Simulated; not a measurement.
This script for a short molecular-dynamics run of C2H4OSe, SMILES C1OC[Se]1 with the program through its Python package holds a mistake.

`c2h4ose.xyz`
```text
8

C    -0.42410    0.85880   -0.21920
O     0.52540    0.47120    0.64910
C     0.46840   -0.87530    0.26370
Se   -0.81020   -0.77980   -1.07430
H    -0.06490    1.62810   -0.97920
H    -1.34350    1.32170    0.32770
H     1.50280   -1.18370   -0.15180
H     0.59823   -3.86790    2.93231
```

`c2h4ose_md.py`:
```python
"""A short Born-Oppenheimer trajectory of C2H4OSe."""

from dataclasses import dataclass

import dft
import numpy as np


@dataclass(frozen=True)
class Settings:
    basis: str = "def2-SVP"
    xc: str = "pbe0"
    vdw: str = "d4"
    n_steps: int = 40
    temperature_k: int = 200


opts = Settings()

system = dft.Crystal.molecule_from_extxyz("c2h4ose.xyz")

base = (
    system.calculation()
    .basis(gaussian=opts.basis)  # atom-centred Gaussian functions
    .functional(opts.xc, dispersion=opts.vdw)  # level of theory
    .md("nve", timestep=1.0, steps=opts.n_steps, temperature=opts.temperature_k, initial_velocities="maxwell_boltzmann", seed=71)
)
frames = []
base.session().plan().execute(on_event=lambda e: frames.append(e["data"]) if e["event"] == "md_step" else None)
print("t (fs)   E_pot (eV)      E_kin (eV)   T (K)   d(0-1) (A)")
for f in frames[::2]:
    xyz = np.array(f["positions_ang"])
    print(f"{f['time_fs']:6.2f} {f['lagrangian_ev']:14.5f} {f['e_kin_ev']:10.5f} {f['temperature_k']:8.1f} {np.linalg.norm(xyz[0] - xyz[1]):9.4f}")
kept = np.array([f["conserved_ev"] for f in frames])
print(f"conserved energy moves by at most {1000 * np.ptp(kept):.3f} meV")
```

Running `python c2h4ose_md.py` prints:
```text
RunWarning: at step 23 the energy moved -27.6 meV off the work of the forces, which amounts to -13.340 K. Such steps counted: 1; another is reported when that count doubles or it is the largest. The electronic state may have changed, which in a crystal more [...]
t (fs)   E_pot (eV)      E_kin (eV)   T (K)   d(0-1) (A)
  0.00   -69504.32301    0.15511    200.0    1.3438
  2.00   -69504.53951    0.36163    466.3    1.3538
  4.00   -69504.60193    0.43296    558.3    1.3746
  6.00   -69504.85777    0.68113    878.2    1.3986
  8.00   -69505.01617    0.83891   1081.7    1.4232
 10.00   -69504.99687    0.82820   1067.9    1.4489
 12.00   -69505.21921    1.04245   1344.1    1.4740
 14.00   -69505.29881    1.12451   1449.9    1.4938
 16.00   -69505.37017    1.20101   1548.6    1.5024
 18.00   -69505.61527    1.43955   1856.1    1.4988
 20.00   -69505.79375    1.62987   2101.5    1.4872
 22.00   -69506.43695    2.27323   2931.1    1.4700
 24.00   -69506.95880    2.54750   3284.7    1.4474
 26.00   -69506.87571    2.65119   3418.4    1.4185
 28.00   -69506.12269    2.11859   2731.7    1.3854
 30.00   -69505.35511    1.34953   1740.1    1.3551
 32.00   -69505.02072    1.01701   1311.3    1.3350
 34.00   -69505.22269    1.20637   1555.5    1.3302
 36.00   -69505.32246    1.30508   1682.8    1.3414
 38.00   -69505.18773    1.17265   1512.0    1.3648
 40.00   -69505.02462    1.01491   1308.6    1.3993
conserved energy moves by at most 879.740 meV
```
(Warnings from the package without file and line, shortened.)

The script ran to its end, but the result can't be trusted. Why?

The fault: one atom is pulled far from the rest. The change:

```diff
--- c2h4ose.xyz
+++ c2h4ose.xyz
@@ -10 +10 @@
-H     0.59823   -3.86790    2.93231
+H     0.23810   -1.49820    1.12820
```

The mended script runs so:

```console
$ python c2h4ose_md.py
t (fs)   E_pot (eV)      E_kin (eV)   T (K)   d(0-1) (A)
  0.00   -69510.31622    0.15511    200.0    1.3438
  2.00   -69510.47700    0.30702    395.9    1.3538
  4.00   -69510.48136    0.31835    410.5    1.3746
  6.00   -69510.62191    0.45448    586.0    1.3985
  8.00   -69510.72852    0.55906    720.8    1.4223
 10.00   -69510.64291    0.48052    619.6    1.4459
 12.00   -69510.68821    0.52006    670.6    1.4680
 14.00   -69510.59046    0.42177    543.8    1.4844
 16.00   -69510.40610    0.24548    316.5    1.4899
 18.00   -69510.43557    0.26586    342.8    1.4834
 20.00   -69510.33019    0.16866    217.5    1.4685
 22.00   -69510.41490    0.25161    324.4    1.4479
 24.00   -69510.59571    0.42416    546.9    1.4224
 26.00   -69510.54939    0.38882    501.3    1.3921
 28.00   -69510.68463    0.51387    662.6    1.3598
 30.00   -69510.64879    0.48230    621.9    1.3337
 32.00   -69510.55916    0.39795    513.1    1.3229
 34.00   -69510.67784    0.50791    654.9    1.3319
 36.00   -69510.60290    0.43682    563.2    1.3574
 38.00   -69510.55015    0.38578    497.4    1.3908
 40.00   -69510.57449    0.40391    520.8    1.4261
conserved energy moves by at most 12.739 meV
```

Caveats:
- Total energies depend on the basis set; only differences at equal settings carry meaning.
- The trajectory is only some femtoseconds long, so its temperature is not equilibrated; where the script doesn't relax first, it starts from a rough generated geometry.
- The temperature counts the internal degrees of freedom alone.
- With hydrogen a step over 0.5 fs is long.
- Wall time of the script: 2.4 min on 1 thread of Arm Neoverse V2, on a shared host, peak memory 0.27 GiB.

(Lines on the test bed's own set-up are left out of the output.)
